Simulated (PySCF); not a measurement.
# AsBH₈OSi: NMR shifts at several levels of theory, part 2 of 2

PySCF 2.14.0. Atoms count from 0.

## 9. NMR shieldings: wB97X-D/pcSseg-2

What the job is given:

```
{"job": {"kind": "nmr", "xc": "wB97X-D", "basis": "pcSseg-2", "pop": false}, "charge": 0, "multiplicity": 1}
Si    -1.977777     0.004359     0.303237
O     -1.159281    -0.847984    -0.896978
B     -0.133069    -1.715366    -0.861723
As     1.721167     1.064256     0.509673
H     -3.410784    -0.393620     0.213860
H     -1.433658    -0.335185     1.649802
H     -1.839597     1.457563     0.019322
H      0.361802    -2.042670     0.201993
H      0.274751    -2.159939    -1.912530
H      2.608993     0.746814    -0.686874
H      2.668375     0.375836     1.482790
H      2.374539     2.424256     0.720814
```

With the program's defaults for keys left out, this is: GIAO wB97X-D/pcSseg-2 NMR shielding, non-relativistic, gas phase.

Log:

```text
coarse grid: 43880 points
cycle   1  E = -2630.3190383578  dE = -1.046e+00  |g| = 1.096e+00  |ddm| = 2.263e+00
cycle   2  E = -2630.2662157857  dE =  5.282e-02  |g| = 1.139e+00  |ddm| = 7.558e-01
cycle   3  E = -2630.4265488297  dE = -1.603e-01  |g| = 1.582e-01  |ddm| = 4.869e-01
cycle   4  E = -2630.4306441988  dE = -4.095e-03  |g| = 5.453e-02  |ddm| = 8.075e-02
cycle   5  E = -2630.4309193968  dE = -2.752e-04  |g| = 9.619e-03  |ddm| = 2.157e-02
cycle   6  E = -2630.4309353371  dE = -1.594e-05  |g| = 2.384e-03  |ddm| = 9.602e-03
cycle   7  E = -2630.4309367053  dE = -1.368e-06  |g| = 3.291e-04  |ddm| = 2.925e-03
final grid: 90392 points
cycle   8  E = -2630.4310760429  dE = -1.796e-06  |g| = 5.652e-04  |ddm| = 3.387e-03
cycle   9  E = -2630.4310760889  dE = -4.598e-08  |g| = 4.526e-04  |ddm| = 5.204e-04
cycle  10  E = -2630.4310761001  dE = -1.117e-08  |g| = 8.369e-05  |ddm| = 1.278e-04
cycle  11  E = -2630.4310761019  dE = -1.838e-09  |g| = 2.171e-05  |ddm| = 1.065e-04
cycle  12  E = -2630.4310761021  dE = -1.510e-10  |g| = 1.051e-05  |ddm| = 2.900e-05
converged SCF energy = -2630.4310761021

GIAO shielding tensors (ppm)
atom      isotropic    diamagn.    paramagn.     s11        s22        s33       span
  0 Si     366.420     876.473    -510.053    320.590    343.006    435.665    115.075
  1 O      139.833     394.047    -254.214    -39.700     82.240    376.960    416.661
  2 B       51.117     193.496    -142.380     10.926     42.051    100.373     89.447
  3 As    1876.757    2877.927   -1001.170   1803.891   1908.885   1917.496    113.605
  4 H       26.270      27.714      -1.443     23.501     24.550     30.760      7.258
  5 H       26.217      29.305      -3.088     23.423     26.046     29.183      5.760
  6 H       26.209      29.083      -2.874     23.406     25.855     29.366      5.961
  7 H       25.951      30.910      -4.959     23.674     25.655     28.524      4.850
  8 H       26.017      29.436      -3.420     25.084     25.742     27.224      2.140
  9 H       29.008      29.826      -0.818     22.837     23.684     40.504     17.667
 10 H       28.967      29.439      -0.472     22.584     23.564     40.755     18.171
 11 H       28.899      28.636       0.263     22.419     23.168     41.110     18.691
```

It took 52 s on 1 thread of Arm Neoverse V2, shared host; peak memory 1.4 GiB.

In short: δ Si0 -25.7, O1 187.0, B2 48.8, As3 13, H7 5.40, H8 5.34 ppm.

## 10. Nuclear shieldings: LC-wPBE/pcSseg-2

Settings changed since step 9:

```diff
@@ -1,2 +1,2 @@
-{"job": {"kind": "nmr", "xc": "wB97X-D", "basis": "pcSseg-2", "pop": false}, "charge": 0, "multiplicity": 1}
+{"job": {"kind": "nmr", "xc": "LC-wPBE", "basis": "pcSseg-2", "pop": false}, "charge": 0, "multiplicity": 1}
 Si    -1.977777     0.004359     0.303237
```

Method: GIAO LC-wPBE/pcSseg-2 NMR shielding, non-relativistic, gas phase.

Log:

```text
coarse grid: 43880 points
cycle   1  E = -2629.8248279374  dE = -1.065e+00  |g| = 1.187e+00  |ddm| = 2.267e+00
cycle   2  E = -2629.8085919086  dE =  1.624e-02  |g| = 1.146e+00  |ddm| = 6.934e-01
cycle   3  E = -2629.9426492955  dE = -1.341e-01  |g| = 1.362e-01  |ddm| = 4.152e-01
cycle   4  E = -2629.9456063384  dE = -2.957e-03  |g| = 4.439e-02  |ddm| = 7.388e-02
cycle   5  E = -2629.9458633850  dE = -2.570e-04  |g| = 1.305e-02  |ddm| = 2.313e-02
cycle   6  E = -2629.9458939683  dE = -3.058e-05  |g| = 2.668e-03  |ddm| = 1.211e-02
cycle   7  E = -2629.9458957732  dE = -1.805e-06  |g| = 4.899e-04  |ddm| = 3.253e-03
final grid: 90392 points
cycle   8  E = -2629.9459236464  dE = -2.001e-07  |g| = 3.921e-04  |ddm| = 1.282e-03
cycle   9  E = -2629.9459236705  dE = -2.412e-08  |g| = 4.208e-04  |ddm| = 4.878e-04
cycle  10  E = -2629.9459236921  dE = -2.161e-08  |g| = 5.117e-05  |ddm| = 1.738e-04
cycle  11  E = -2629.9459237010  dE = -8.849e-09  |g| = 1.954e-05  |ddm| = 1.401e-04
cycle  12  E = -2629.9459237011  dE = -1.842e-10  |g| = 2.113e-06  |ddm| = 4.675e-05
converged SCF energy = -2629.9459237011

GIAO shielding tensors (ppm)
atom      isotropic    diamagn.    paramagn.     s11        s22        s33       span
  0 Si     367.791     876.249    -508.458    320.908    343.836    438.630    117.722
  1 O      144.625     394.140    -249.516    -36.012     84.435    385.450    421.462
  2 B       46.305     192.671    -146.366     -0.349     36.508    102.757    103.106
  3 As    1894.533    2877.117    -982.584   1820.235   1927.726   1935.638    115.403
  4 H       26.284      27.792      -1.508     23.524     24.543     30.785      7.261
  5 H       26.226      29.164      -2.938     23.432     26.037     29.209      5.777
  6 H       26.219      28.958      -2.739     23.415     25.867     29.374      5.958
  7 H       25.837      30.729      -4.892     23.459     25.591     28.460      5.001
  8 H       25.875      29.510      -3.636     24.945     25.647     27.033      2.088
  9 H       28.935      29.605      -0.671     22.656     23.505     40.642     17.986
 10 H       28.889      29.231      -0.342     22.406     23.377     40.885     18.479
 11 H       28.827      28.420       0.407     22.252     22.986     41.244     18.991
```

It took 57 s on 1 thread of Arm Neoverse V2, shared host; peak memory 1.3 GiB.

This run: δ Si0 -21.1, O1 188.0, B2 52.6, As3 13, H7 5.48, H8 5.44 ppm.

## 11. Nuclear shieldings: PBE0/STO-3G

Settings changed since step 10:

```diff
@@ -1,2 +1,2 @@
-{"job": {"kind": "nmr", "xc": "LC-wPBE", "basis": "pcSseg-2", "pop": false}, "charge": 0, "multiplicity": 1}
+{"job": {"kind": "nmr", "xc": "PBE0", "basis": "STO-3G", "pop": true}, "charge": 0, "multiplicity": 1}
 Si    -1.977777     0.004359     0.303237
```

With the program's defaults for keys left out, this is: GIAO PBE0/STO-3G NMR shielding, non-relativistic, gas phase.

Log:

```text
coarse grid: 43880 points
cycle   1  E = -2599.6519378389  dE = -2.912e+00  |g| = 6.929e-01  |ddm| = 3.680e+00
cycle   2  E = -2599.5065795125  dE =  1.454e-01  |g| = 1.097e+00  |ddm| = 2.193e+00
cycle   3  E = -2599.8297839906  dE = -3.232e-01  |g| = 1.502e-01  |ddm| = 1.248e+00
cycle   4  E = -2599.8386488192  dE = -8.865e-03  |g| = 2.148e-02  |ddm| = 2.726e-01
cycle   5  E = -2599.8388039630  dE = -1.551e-04  |g| = 1.569e-03  |ddm| = 3.002e-02
cycle   6  E = -2599.8388049770  dE = -1.014e-06  |g| = 3.249e-04  |ddm| = 3.309e-03
final grid: 90392 points
cycle   7  E = -2599.8387889867  dE = -2.649e-08  |g| = 1.740e-04  |ddm| = 8.245e-04
cycle   8  E = -2599.8387889945  dE = -7.744e-09  |g| = 1.048e-04  |ddm| = 4.763e-04
cycle   9  E = -2599.8387889988  dE = -4.321e-09  |g| = 9.661e-06  |ddm| = 1.806e-04
cycle  10  E = -2599.8387889988  dE = -2.501e-11  |g| = 1.001e-06  |ddm| = 1.203e-05
converged SCF energy = -2599.8387889988

GIAO shielding tensors (ppm)
atom      isotropic    diamagn.    paramagn.     s11        s22        s33       span
  0 Si     551.345     867.259    -315.914    494.626    526.470    632.938    138.311
  1 O      259.397     378.143    -118.746    -47.855    270.851    555.196    603.050
  2 B       85.403     201.168    -115.765     59.428     65.583    131.198     71.771
  3 As    2466.669    2853.941    -387.272   2455.635   2470.198   2474.173     18.538
  4 H       29.624      29.328       0.296     25.782     27.105     35.985     10.203
  5 H       29.643      31.865      -2.221     26.161     28.872     33.897      7.737
  6 H       29.439      31.269      -1.830     25.763     28.355     34.200      8.436
  7 H       28.416      33.923      -5.507     25.559     28.267     31.421      5.862
  8 H       27.611      31.407      -3.796     26.746     27.084     29.004      2.258
  9 H       31.901      32.616      -0.716     25.507     26.709     43.486     17.978
 10 H       31.776      32.046      -0.270     25.340     26.433     43.555     18.215
 11 H       31.786      31.218       0.568     25.105     26.119     44.134     19.030
```

Wall time 3.3 s (1 thread of Arm Neoverse V2, shared host); peak memory 0.35 GiB.

This run: δ Si0 -33.7, O1 82.3, B2 43.3, As3 -5, H8 4.99, H7 4.19 ppm.

## 12. Shielding tensors: PBE0/6-31G

Settings changed since step 11:

```diff
@@ -1,2 +1,2 @@
-{"job": {"kind": "nmr", "xc": "PBE0", "basis": "STO-3G", "pop": true}, "charge": 0, "multiplicity": 1}
+{"job": {"kind": "nmr", "xc": "PBE0", "basis": "6-31G", "pop": true}, "charge": 0, "multiplicity": 1}
 Si    -1.977777     0.004359     0.303237
```

Method: GIAO PBE0/6-31G NMR shielding, non-relativistic, gas phase.

Log:

```text
coarse grid: 43880 points
cycle   1  E = -2629.1987663597  dE = -7.668e-01  |g| = 6.535e-01  |ddm| = 2.875e+00
cycle   2  E = -2628.9915334142  dE =  2.072e-01  |g| = 1.211e+00  |ddm| = 1.597e+00
cycle   3  E = -2629.2842565477  dE = -2.927e-01  |g| = 8.258e-02  |ddm| = 1.102e+00
cycle   4  E = -2629.2858116750  dE = -1.555e-03  |g| = 2.856e-02  |ddm| = 1.234e-01
cycle   5  E = -2629.2859403178  dE = -1.286e-04  |g| = 4.254e-03  |ddm| = 2.797e-02
cycle   6  E = -2629.2859451522  dE = -4.834e-06  |g| = 5.189e-04  |ddm| = 6.206e-03
final grid: 90392 points
cycle   7  E = -2629.2859371452  dE = -2.195e-08  |g| = 6.377e-04  |ddm| = 1.687e-03
cycle   8  E = -2629.2859370312  dE =  1.139e-07  |g| = 1.022e-03  |ddm| = 1.423e-03
cycle   9  E = -2629.2859372326  dE = -2.014e-07  |g| = 8.759e-05  |ddm| = 8.310e-04
cycle  10  E = -2629.2859372349  dE = -2.358e-09  |g| = 4.538e-06  |ddm| = 1.062e-04
cycle  11  E = -2629.2859372349  dE = -4.547e-12  |g| = 1.208e-06  |ddm| = 6.231e-06
converged SCF energy = -2629.2859372349

GIAO shielding tensors (ppm)
atom      isotropic    diamagn.    paramagn.     s11        s22        s33       span
  0 Si     434.240     877.941    -443.702    382.005    407.912    512.802    130.798
  1 O      152.550     399.991    -247.440    -71.034    123.500    405.184    476.218
  2 B       69.154     194.815    -125.660     28.938     63.791    114.734     85.796
  3 As    2077.284    2872.003    -794.719   2019.748   2104.047   2108.058     88.311
  4 H       27.175      28.152      -0.976     23.291     25.585     32.650      9.359
  5 H       27.295      28.476      -1.181     24.188     26.775     30.922      6.733
  6 H       27.095      28.231      -1.136     23.825     26.330     31.129      7.304
  7 H       26.302      30.612      -4.310     23.926     25.633     29.348      5.422
  8 H       26.129      29.493      -3.364     24.962     25.742     27.683      2.721
  9 H       30.014      29.976       0.038     23.613     24.792     41.636     18.024
 10 H       29.994      29.703       0.291     23.449     24.666     41.868     18.419
 11 H       29.973      29.390       0.583     23.309     24.290     42.318     19.010
```

Run time: 6.3 s. Hardware: 1 thread of Arm Neoverse V2, shared host; peak memory 0.45 GiB.

Key values: δ Si0 10.5, O1 165.9, B2 44.0, As3 -2, H8 6.48, H7 6.31 ppm.

## 13. Side by side: NMR shifts

Shifts (ppm) of some atoms, chosen among heavy atoms and hydrogens apart, with basis size and wall time:

| run | H6 | H5 | H4 | Si0 | O1 | B2 | As3 | functions | time |
| --- | --- | --- | --- | --- | --- | --- | --- | --- | --- |
| PBE0/pcSseg-2 | 5.23 | 5.20 | 5.16 | -24.7 | 198.9 | 50.8 | 15 | 290 | 31 s |
| mPW1PW91/pcSseg-2 | 5.19 | 5.16 | 5.11 | -25.5 | 196.3 | 50.4 | 16 | 290 | 32 s |
| WP04/pcSseg-2 | 4.46 | 4.49 | 4.39 | -35.8 | 169.7 | 48.0 | 14 | 290 | 33 s |
| B97-2/pcSseg-2 | 5.11 | 5.09 | 5.04 | -27.2 | 188.1 | 48.2 | 15 | 290 | 37 s |
| BHandHLYP/pcSseg-2 | 4.95 | 4.94 | 4.88 | -31.1 | 180.4 | 50.1 | 15 | 290 | 32 s |
| CAM-B3LYP/pcSseg-2 | 5.13 | 5.11 | 5.07 | -28.5 | 199.1 | 52.1 | 15 | 290 | 66 s |
| wB97X-D/pcSseg-2 | 5.15 | 5.14 | 5.09 | -25.7 | 187.0 | 48.8 | 13 | 290 | 52 s |
| LC-wPBE/pcSseg-2 | 5.10 | 5.09 | 5.03 | -21.1 | 188.0 | 52.6 | 13 | 290 | 57 s |
| PBE0/STO-3G | 3.17 | 2.96 | 2.98 | -33.7 | 82.3 | 43.3 | -5 | 45 | 3.3 s |
| PBE0/6-31G | 5.52 | 5.32 | 5.44 | 10.5 | 165.9 | 44.0 | -2 | 74 | 6.3 s |

## 14. Results

What follows sums up all 2 parts.

| quantity | value |
| --- | --- |
| point group | C1 |
| rotational constants (main isotopes) | 5.27, 1.10, 0.94 GHz |
| ¹H shifts against TMS (PBE0/pcSseg-2) | 5.54, 5.47, 5.23, 5.20, 5.16, 2.46, 2.40, 2.36 ppm |
| ²⁹Si shifts against TMS (PBE0/pcSseg-2) | -24.7 ppm |
| ¹⁷O shifts against H2O (PBE0/pcSseg-2) | 198.9 ppm |
| ¹¹B shifts against BF3·OEt2 (PBE0/pcSseg-2) | 50.8 ppm |
| ⁷⁵As shifts against AsH3 (PBE0/pcSseg-2) | 15 ppm |
| range of the shift of O1 | 82.3 to 199.1 ppm |
| property runs in this session | 10, of which 0 failed and 1 gave unsound results |

Single values in the summary come from the first run of each kind that ended normally (PBE0/pcSseg-2), which need not be the best level. Relaxing lowered the energy by 0.390 eV in 28 steps; the close pair that moved most is Si0–O1, from 1.597 to 1.684 Å. The structure rearranged or came apart on optimisation; the results belong to the end geometry, not to the formula as drawn. Shifts at one fixed geometry are not the observed spectrum, which averages over the motion. At PBE0/pcSseg-2: The largest span, 431 ppm, is at O1, where the paramagnetic term is -265 ppm. Across the 10 runs the shift of O1 moves most, between 82.3 (PBE0/STO-3G) and 199.1 ppm (CAM-B3LYP/pcSseg-2). A minimal basis is unusable for shieldings, so that end is no result. Spin-orbit coupling is left out, which matters for shieldings and couplings at and beside the heavy atoms.
